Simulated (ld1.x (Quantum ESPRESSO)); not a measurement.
# An ultrasoft potential for Sc, from input to tests

Do these settings give a usable potential? It is generated, then checked for transferability, scattering, ghosts and hardness.

Method: ld1.x (Quantum ESPRESSO) 7.5, PBE, scalar-relativistic.

**1. Settings**

Typed settings, in words:

```json
{
  "element": "scandium (Sc, Z = 21)",
  "type": "ultrasoft",
  "frozen core": "[Ne] 3s2",
  "valence charge": "9",
  "reference configuration": "3p6 3d1 4s1 4p1",
  "partial waves": "4s (bound): rcut 2.65, rcutus 3.50 bohr; 4s channel at 5 Ry: rcut 2.65, rcutus 3.50 bohr; 3p (bound): rcut 1.60, rcutus 1.70 bohr; 4p (bound): rcut 1.60, rcutus 1.70 bohr; 3d (bound): rcut 1.40, rcutus 1.70 bohr; 3d channel at 0.1 Ry: rcut 1.40, rcutus 1.70 bohr",
  "local potential": "all-electron potential smoothed inside 1.70 bohr (lloc = -2)",
  "core correction": "not asked for",
  "augmentation charge": "PSQ, inside the norm-conserving radii"
}
```

The outer shells as boxes (Hund's rule for the drawing; the calculation is spin-unpolarised):

```
[Ne] core
3s [↑↓]
3p [↑↓][↑↓][↑↓]
3d [↑ ][  ][  ][  ][  ]
4s [↑ ]
4p [↑ ][  ][  ]
```

The nodes and maxima of the atom's own shells, from an earlier all-electron run, set the scale for the radii.

All-electron outer shells of the reference configuration (PBE, scalar-relativistic, ld1.x):

```
shell  level (eV)  outermost node (bohr)  outermost maximum (bohr)
   2p     -389.54                      –                      0.23
   3s      -56.33                   0.42                      0.92
   3p      -34.91                   0.39                      0.97
   4s       -4.87                   1.32                      3.06
   3d       -4.37                      –                      1.10
   4p       -2.03                   1.49                      3.98
```

**2. Generation**

Sc.in reads:

```
 &input
   title='Sc', zed=21., rel=1, dft='PBE', iswitch=3,
   config='[Ar] 3d1 4s1 4p1',
   nld=3, rlderiv=3.80, eminld=-5.0, emaxld=5.0, deld=0.02
 /
 &inputp
   pseudotype=3, tm=.true., lloc=-2, rcloc=1.70,
   nlcc=.false.,
   which_augfun='PSQ', rmatch_augfun_nc=.true.,
   file_pseudopw='Sc.UPF', file_wfcaegen='ae.wfc', file_wfcncgen='nc.wfc', file_beta='beta', file_chi='chi', file_wfcusgen='us.wfc'
 /
6
4S  1  0   1.00   0.00  2.65  3.50  0.0
4S  1  0   0.00   5.00  2.65  3.50  0.0
3P  2  1   6.00   0.00  1.60  1.70  0.0
4P  3  1   1.00   0.00  1.60  1.70  0.0
3D  3  2   1.00   0.00  1.40  1.70  0.0
3D  3  2   0.00   0.10  1.40  1.70  0.0
 &test
   configts(1)='3p6 3d1 4s1 4p1'
 /
```

Launch:

```console
$ ld1.x < Sc.in > Sc.out
```

Output in Sc.out (without the banner and most projector matrices):

```text
     Program LD1 v.7.5
     --------------------------- All-electron run ----------------------------

     Sc
     scalar relativistic calculation

     atomic number is 21.00
     dft =PBE   lsd =0 sic =0 latt =0  beta=0.20 tr2=1.0E-14
     Exchange-correlation= PBE
                           (   1   4   3   4   0   0   0)
     mesh =1173 r(mesh) = 100.03074 a.u. xmin = -7.00 dx = 0.01250
     1 Ry =  13.60569312 eV, c = 137.03599908

     n l     nl                  e(Ry)          e(Ha)          e(eV)
     1 0     1S 1( 2.00)      -323.2901      -161.6451     -4398.5859
     2 0     2S 1( 2.00)       -34.9561       -17.4781      -475.6026
     2 1     2P 1( 6.00)       -28.6303       -14.3152      -389.5352
     3 0     3S 1( 2.00)        -4.1399        -2.0700       -56.3269
     3 1     3P 1( 6.00)        -2.5656        -1.2828       -34.9064
     3 2     3D 1( 1.00)        -0.3209        -0.1604        -4.3655
     4 0     4S 1( 1.00)        -0.3582        -0.1791        -4.8730
     4 1     4P 1( 1.00)        -0.1494        -0.0747        -2.0321

     final scf error:  2.1E-15 reached in  26 iterations

     Etot =   -1527.910635 Ry,    -763.955318 Ha,  -20788.283225 eV

     Ekin =    1539.518945 Ry,     769.759473 Ha,   20946.222326 eV
     Encl =   -3627.770966 Ry,   -1813.885483 Ha,  -49358.338481 eV
     Eh   =     638.017106 Ry,     319.008553 Ha,    8680.664951 eV
     Exc  =     -77.675721 Ry,     -38.837860 Ha,   -1056.832022 eV

     normalization and overlap integrals

     s(1S/1S) =  1.000000  <r> =   0.0730  <r2> =    0.0072  r(max) =   0.0476
     s(2S/2S) =  1.000000  <r> =   0.3435  <r2> =    0.1396  r(max) =   0.2845
     s(2P/2P) =  1.000000  <r> =   0.3077  <r2> =    0.1170  r(max) =   0.2329
     s(3S/3S) =  1.000000  <r> =   1.0746  <r2> =    1.3321  r(max) =   0.9213
     s(3P/3P) =  1.000000  <r> =   1.1673  <r2> =    1.6059  r(max) =   0.9685
     s(3D/3D) =  1.000000  <r> =   1.7921  <r2> =    4.3561  r(max) =   1.0974
     s(4S/4S) =  1.000000  <r> =   3.6494  <r2> =   15.2902  r(max) =   3.0587
     s(4P/4P) =  1.000000  <r> =   4.8523  <r2> =   27.4111  r(max) =   3.9768

     ------------------------ End of All-electron run ------------------------

     --------------------- Generating US pseudopotential ---------------------

      Generating local potential from pseudized AE potential:
      Matching radius rcloc =   1.7000
      Enforcing V''(0)=0 (lloc=-2)

      Local pseudo, rcloc= 1.700 Estimated cut-off energy=    10.95 Ry
      Wfc-us  4S rcutus= 3.510  Estimated cut-off energy=     3.76 Ry
      Wfc-us  4S rcutus= 3.510  Estimated cut-off energy=     6.41 Ry
      Wfc-us  3P rcutus= 1.700  Estimated cut-off energy=    28.60 Ry
      Wfc-us  4P rcutus= 1.700  Estimated cut-off energy=    50.80 Ry
      Wfc-us  3D rcutus= 1.700  Estimated cut-off energy=    39.35 Ry
      Wfc-us  3D rcutus= 1.700  Estimated cut-off energy=    41.28 Ry

     Q pseudized with Bessel functions
     Expected ecutrho=     219.2368 due to l1=  2   l2=  2

     ------------------- End of pseudopotential generation -------------------

     [... the all-electron block is printed once more ...]


     Computing logarithmic derivative in   3.80664
     Computing logarithmic derivative in   3.80664
     Computing the partial wave expansion
     R is outside the sphere for l=    0 j= 0.00
     R is outside the sphere for l=    0 j= 0.00
     R is outside the sphere for l=    1 j= 0.00
     R is outside the sphere for l=    1 j= 0.00
     R is outside the sphere for l=    2 j= 0.00
     R is outside the sphere for l=    2 j= 0.00

     ---------------------- Testing the pseudopotential ----------------------

     Sc
     scalar relativistic calculation

     atomic number is 21.00   valence charge is  9.00
     dft =PBE   lsd =0 sic =0 latt =0  beta=0.20 tr2=1.0E-14
     mesh =1173 r(mesh) = 100.03074 xmin = -7.00 dx = 0.01250

     n l     nl             e AE (Ry)        e PS (Ry)    De AE-PS (Ry)
     2 1     3P   1( 6.00)       -2.56557       -2.56556       -0.00001
     3 2     3D   1( 1.00)       -0.32086       -0.32085       -0.00001
     1 0     4S   1( 1.00)       -0.35816       -0.35816       -0.00000
     3 1     4P   1( 1.00)       -0.14936       -0.14936       -0.00000

     eps = 5.0E-16  iter =  4

     Etot =   -1527.910635 Ry,    -763.955318 Ha,  -20788.283225 eV
     Etotps =   -58.546593 Ry,     -29.273297 Ha,    -796.566981 eV

     Ekin =      24.755126 Ry,      12.377563 Ha,     336.810644 eV
     Encl =    -110.733761 Ry,     -55.366880 Ha,   -1506.609566 eV
     Ehrt =      44.821764 Ry,      22.410882 Ha,     609.831164 eV
     Ecxc =      -8.414459 Ry,      -4.207230 Ha,    -114.484552 eV
     Epseu=      -8.975263 Ry,      -4.487631 Ha,    -122.114671 eV

     ---------------------- End of pseudopotential test ----------------------
```

Wall time 2.5 s (1 thread of Intel Xeon Platinum 8488C, shared host). This counts the later configuration tests of the new file too.

Partial waves on a coarse radial grid (AE all-electron, PS pseudo):

```tsv
r (bohr)	4p AE	4p PS	3p AE	3p PS
0.175	0.1102	-0.0312	-0.5029	0.0687
0.350	0.0260	-0.1086	-0.1451	0.2532
0.525	-0.1019	-0.1929	0.4280	0.4960
0.700	-0.1776	-0.2440	0.8135	0.7258
0.875	-0.1921	-0.2418	0.9777	0.8821
1.050	-0.1617	-0.1923	0.9847	0.9353
1.225	-0.1048	-0.1175	0.9047	0.8925
1.400	-0.0356	-0.0381	0.7871	0.7875
1.575	0.0368	0.0368	0.6615	0.6619
1.750	0.1072	0.1072	0.5432	0.5432
1.925	0.1726	0.1726	0.4388	0.4388
2.100	0.2316	0.2316	0.3503	0.3503
2.275	0.2837	0.2837	0.2772	0.2772
2.450	0.3291	0.3291	0.2180	0.2180
2.625	0.3681	0.3681	0.1706	0.1706
2.800	0.4010	0.4010	0.1331	0.1331
2.975	0.4283	0.4283	0.1035	0.1035
3.150	0.4501	0.4501	0.0804	0.0804
3.325	0.4668	0.4668	0.0622	0.0622
3.500	0.4789	0.4789	0.0481	0.0481
3.675	0.4866	0.4866	0.0371	0.0371
3.850	0.4905	0.4905	0.0286	0.0286
4.025	0.4909	0.4909	0.0220	0.0220
4.200	0.4883	0.4883	0.0169	0.0169
4.375	0.4831	0.4831	0.0130	0.0130
4.550	0.4756	0.4756	0.0099	0.0099
```

**3. Transferability test**

Sc.test.in reads:

```
 &input
   title='Sc', zed=21., rel=1, dft='PBE', iswitch=2,
   config='[Ar] 3d1 4s1 4p1'
 /
 &test
   file_pseudo='Sc.UPF', nconf=8,
   configts(1)='3p6 3d1 4s1 4p1',
   configts(2)='3p6 3d1 4s2 4p0',
   configts(3)='3p6 3d1 4s1 4p0',
   configts(4)='3p6 3d1 4s0 4p0',
   configts(5)='3p6 3d1 4s1.5 4p0',
   configts(6)='3p6 3d0 4s2 4p0',
   configts(7)='3p6 3d0 4s0 4p0',
   configts(8)='3p5 3d1 4s2 4p0'
 /
```

Launch:

```console
$ ld1.x < Sc.test.in > Sc.test.out
```

Sc.test.out, the pseudopotential blocks:

```text
     ---------------------- Testing the pseudopotential ----------------------

     Sc
     scalar relativistic calculation

     atomic number is 21.00   valence charge is  9.00
     dft =PBE   lsd =0 sic =0 latt =0  beta=0.20 tr2=1.0E-14
     mesh =1173 r(mesh) = 100.03074 xmin = -7.00 dx = 0.01250

     n l     nl             e AE (Ry)        e PS (Ry)    De AE-PS (Ry)
     2 1     3P   1( 6.00)       -2.56557       -2.56556       -0.00001
     3 2     3D   1( 1.00)       -0.32086       -0.32085       -0.00001
     1 0     4S   1( 1.00)       -0.35816       -0.35816       -0.00000
     3 1     4P   1( 1.00)       -0.14936       -0.14936       -0.00000

     eps = 5.0E-16  iter =  4

     Etot =   -1527.910635 Ry,    -763.955318 Ha,  -20788.283225 eV
     Etotps =   -58.546593 Ry,     -29.273297 Ha,    -796.566981 eV

     Ekin =      24.755126 Ry,      12.377563 Ha,     336.810644 eV
     Encl =    -110.733761 Ry,     -55.366880 Ha,   -1506.609566 eV
     Ehrt =      44.821764 Ry,      22.410882 Ha,     609.831164 eV
     Ecxc =      -8.414459 Ry,      -4.207230 Ha,    -114.484552 eV
     Epseu=      -8.975263 Ry,      -4.487631 Ha,    -122.114671 eV

     ---------------------- End of pseudopotential test ----------------------

     ---------------------- Testing the pseudopotential ----------------------

     Sc
     [...]
     n l     nl             e AE (Ry)        e PS (Ry)    De AE-PS (Ry)
     2 1     3P   1( 6.00)       -2.47136       -2.47529        0.00393
     3 2     3D   1( 1.00)       -0.23765       -0.23978        0.00213
     1 0     4S   1( 2.00)       -0.30744       -0.30749        0.00005
     3 1     4P   1( 0.00)       -0.10784       -0.10779       -0.00005

     eps = 2.7E-15  iter =  9

     Etot =   -1528.114898 Ry,    -764.057449 Ha,  -20791.062353 eV
     Etotps =   -58.750923 Ry,     -29.375462 Ha,    -799.347030 eV
     dEtot_ae =      -0.204262 Ry
     dEtot_ps =      -0.204330 Ry,   Delta E=       0.000068 Ry

     [...]
     ---------------------- End of pseudopotential test ----------------------

     ---------------------- Testing the pseudopotential ----------------------

     Sc
     [...]
     n l     nl             e AE (Ry)        e PS (Ry)    De AE-PS (Ry)
     2 1     3P   1( 6.00)       -2.98553       -2.98622        0.00069
     3 2     3D   1( 1.00)       -0.73259       -0.73310        0.00051
     1 0     4S   1( 1.00)       -0.71496       -0.71461       -0.00035
     3 1     4P   1( 0.00)       -0.46454       -0.46420       -0.00034

     eps = 2.1E-15  iter =  9

     Etot =   -1527.608007 Ry,    -763.804003 Ha,  -20784.165754 eV
     Etotps =   -58.244030 Ry,     -29.122015 Ha,    -792.450404 eV
     dEtot_ae =       0.302629 Ry
     dEtot_ps =       0.302563 Ry,   Delta E=       0.000066 Ry

     [...]
     ---------------------- End of pseudopotential test ----------------------

     ---------------------- Testing the pseudopotential ----------------------

     Sc
     [...]
     n l     nl             e AE (Ry)        e PS (Ry)    De AE-PS (Ry)
     2 1     3P   1( 6.00)       -3.59787       -3.59021       -0.00766  !
     3 2     3D   1( 1.00)       -1.31651       -1.31128       -0.00523  !
     1 0     4S   1( 0.00)       -1.16788       -1.16503       -0.00285
     3 1     4P   1( 0.00)       -0.86361       -0.86084       -0.00277

     eps = 5.0E-16  iter =  7

     Etot =   -1526.669560 Ry,    -763.334780 Ha,  -20771.397535 eV
     Etotps =   -57.307097 Ry,     -28.653549 Ha,    -779.702782 eV
     dEtot_ae =       1.241075 Ry
     dEtot_ps =       1.239496 Ry,   Delta E=       0.001580 Ry

     [...]
     ---------------------- End of pseudopotential test ----------------------

     ---------------------- Testing the pseudopotential ----------------------

     Sc
     [...]
     n l     nl             e AE (Ry)        e PS (Ry)    De AE-PS (Ry)
     2 1     3P   1( 6.00)       -2.71495       -2.71774        0.00279
     3 2     3D   1( 1.00)       -0.47295       -0.47463        0.00167
     1 0     4S   1( 1.50)       -0.50481       -0.50483        0.00002
     3 1     4P   1( 0.00)       -0.27901       -0.27896       -0.00005

     eps = 4.8E-15  iter =  9

     Etot =   -1527.912469 Ry,    -763.956235 Ha,  -20788.308178 eV
     Etotps =   -58.548452 Ry,     -29.274226 Ha,    -796.592272 eV
     dEtot_ae =      -0.001834 Ry
     dEtot_ps =      -0.001859 Ry,   Delta E=       0.000025 Ry

     [...]
     ---------------------- End of pseudopotential test ----------------------

     ---------------------- Testing the pseudopotential ----------------------

     Sc
     [...]
     n l     nl             e AE (Ry)        e PS (Ry)    De AE-PS (Ry)
     2 1     3P   1( 6.00)       -3.36895       -3.40611        0.03716  !
     3 2     3D   1( 0.00)       -1.04314       -1.06537        0.02224  !
     1 0     4S   1( 2.00)       -0.83084       -0.82888       -0.00196
     3 1     4P   1( 0.00)       -0.54780       -0.55034        0.00254

     eps = 9.4E-15  iter = 10

     Etot =   -1527.498884 Ry,    -763.749442 Ha,  -20782.681065 eV
     Etotps =   -58.125167 Ry,     -29.062584 Ha,    -790.833190 eV
     dEtot_ae =       0.411751 Ry
     dEtot_ps =       0.421426 Ry,   Delta E=      -0.009675 Ry

     [...]
     ---------------------- End of pseudopotential test ----------------------

     ---------------------- Testing the pseudopotential ----------------------

     Sc
     [...]
     n l     nl             e AE (Ry)        e PS (Ry)    De AE-PS (Ry)
     2 1     3P   1( 6.00)       -4.74819       -4.76318        0.01498  !
     3 2     3D   1( 0.00)       -2.37412       -2.37909        0.00497
     1 0     4S   1( 0.00)       -1.83203       -1.81665       -0.01537  !
     3 1     4P   1( 0.00)       -1.44936       -1.44221       -0.00715  !

     eps = 4.7E-16  iter =  7

     Etot =   -1524.841626 Ry,    -762.420813 Ha,  -20746.527220 eV
     Etotps =   -55.481577 Ry,     -27.740789 Ha,    -754.865314 eV
     dEtot_ae =       3.069010 Ry
     dEtot_ps =       3.065016 Ry,   Delta E=       0.003994 Ry

     [...]
     ---------------------- End of pseudopotential test ----------------------

     ---------------------- Testing the pseudopotential ----------------------

     Sc
     [...]
     n l     nl             e AE (Ry)        e PS (Ry)    De AE-PS (Ry)
     2 1     3P   1( 5.00)       -3.47299       -3.52467        0.05168  !
     3 2     3D   1( 1.00)       -1.12452       -1.15872        0.03420  !
     1 0     4S   1( 2.00)       -0.84732       -0.84310       -0.00422
     3 1     4P   1( 0.00)       -0.55672       -0.55930        0.00258

     eps = 1.3E-16  iter = 12

     Etot =   -1525.161927 Ry,    -762.580964 Ha,  -20750.885145 eV
     Etotps =   -55.770999 Ry,     -27.885500 Ha,    -758.803100 eV
     dEtot_ae =       2.748708 Ry
     dEtot_ps =       2.775594 Ry,   Delta E=      -0.026886 Ry

     [...]
     ---------------------- End of pseudopotential test ----------------------
```

The tests as a table, with energies relative to 3p6 3d1 4s1 4p1.

| valence configuration | charge | ΔE all-electron (eV) | error AE − PS (meV) |
| --- | --- | --- | --- |
| 3p6 3d1 4s2 4p0 | 0 | -2.779 | +0.9 |
| 3p6 3d1 4s1 4p0 | +1 | 4.117 | +0.9 |
| 3p6 3d1 4s0 4p0 | +2 | 16.886 | +21 |
| 3p6 3d1 4s1.5 4p0 | +0.5 | -0.025 | +0.3 |
| 3p6 3d0 4s2 4p0 | +1 | 5.602 | -132 |
| 3p6 3d0 4s0 4p0 | +3 | 41.756 | +54 |
| 3p5 3d1 4s2 4p0 | +1 | 37.398 | -366 |

**4. Scattering by logarithmic derivatives**

Taken from the files of the generation run. The phase is arctan(r·u′/u) with u = r·R, unwrapped, with energies in Ry. A pole is an energy at which the radial function vanishes at the test radius. The pseudo phase is shifted by a multiple of π to meet the all-electron one at the reference energy. Levels narrower than the energy grid can be missing from the poles. The last column is the largest difference on the grid between −1 and +1 Ry.

```tsv
channel	radius (bohr)	reference (Ry)	poles AE	poles PS	window around the reference with phases within 0.05 rad (Ry)	largest difference near zero (rad)
s	3.81	-0.36	-4.13, 0.32, 4.01	0.31, 3.96	-4.1 to 1.4	0.011
p	3.81	-0.15	-2.57, 0.87, 4.62	-2.57, 0.87, 4.59	the whole range	0.000
d	3.81	-0.32	-0.24, 1.88	-0.24, 1.89	below 3.2	0.000
```

Phases (rad) along the scan:

```tsv
E (Ry)	s AE	s PS	p AE	p PS
-5.00	1.446	-1.694	1.448	1.448
-4.48	1.438	-1.702	1.441	1.441
-3.96	-1.712	-1.712	1.431	1.431
-3.44	-1.726	-1.725	1.420	1.420
-2.92	-1.742	-1.741	1.403	1.403
-2.40	-1.766	-1.765	-1.749	-1.749
-1.88	-1.803	-1.802	-1.783	-1.783
-1.36	-1.874	-1.873	-1.834	-1.834
-0.84	-2.096	-2.095	-1.942	-1.942
-0.32	-3.972	-3.972	-2.398	-2.398
0.20	-4.667	-4.668	-4.298	-4.298
0.72	-4.824	-4.830	-4.667	-4.667
1.24	-4.987	-5.012	-4.798	-4.798
1.76	-5.601	-5.883	-4.936	-4.937
2.28	-7.383	-7.478	-5.382	-5.387
2.80	-7.688	-7.711	-7.302	-7.310
3.32	-7.785	-7.795	-7.674	-7.676
3.84	-7.840	-7.844	-7.777	-7.779
4.36	-7.882	-7.884	-7.833	-7.834
4.88	-7.925	-7.926	-7.874	-7.876
```

**5. Plane-wave convergence, by spherical Bessel functions**

A separate test, outside the generator: the pseudo-atom's Hamiltonian at the reference potential is diagonalised in spherical Bessel functions j_l(qr) that vanish at 20 bohr, with q² up to the cutoff.

All-electron valence levels (Ry): 4s -0.3582, 3p -2.5656, 4p -0.1494, 3d -0.3209. The lowest levels of each channel (Ry) by cutoff; the last column sums, over occupied levels, occupation times the distance from the level at 400 Ry. A positive value at high cutoff is not a bound level.

```tsv
cutoff (Ry)	s #1	s #2	p #1	p #2	d #1	f #1	Σ f·Δε (mRy)
8	-0.3582	-0.0224	-2.1206	-0.1113	-0.0151	0.0833	3013.7
15	-43.1552	-0.3582	-2.5139	-0.1361	-0.1269	0.0833	517.2
21	-58.7478	-0.3582	-2.5557	-0.1418	-0.2697	0.0833	118.2
35	-100.4356	-0.3582	-2.5651	-0.1487	-0.3200	0.0833	4.4
45	-106.9128	-0.3582	-2.5654	-0.1493	-0.3205	0.0833	1.4
50	-107.6933	-0.3582	-2.5655	-0.1493	-0.3206	0.0833	0.7
60	-108.9768	-0.3582	-2.5655	-0.1493	-0.3208	0.0833	0.4
400	-109.8701	-0.3582	-2.5656	-0.1494	-0.3209	0.0833	0.0
```

The sum stays within 10 mRy from 35 Ry and within 1 mRy from 50 Ry. The sum leaves out empty levels, which can need more. Ghost test: ghost state, bound below the all-electron valence or empty levels of the same l: s at -1494.9 eV.

**6. Results**

```
                                                quantity                          value
               cutoffs for 10 and 1 mRy, occupied levels                35 Ry and 50 Ry
                                            bound ghosts               s at -1494.86 eV
                            largest test error (AE − PS)  -366 meV, for 3p5 3d1 4s2 4p0
largest phase difference near zero energy, channels read                      0.011 rad
         lowest eigenvalue of the overlap (Bessel basis)                      0.000 (s)
               density cutoff estimated by the generator                         219 Ry
```

It has a bound ghost (s), a state that the atom doesn't have, and that rules the file out. The overlap operator is nearly singular (0.000). By total energies transferability is poor: the largest error is 366 meV on 37.4 eV, for 3p5 3d1 4s2 4p0. The potential is soft on the atom at that tolerance: the looser tolerance needs 35 Ry. Near zero energy the phases of the channels with partial waves agree within 0.011 rad. All of this concerns the isolated atom, not yet a solid.
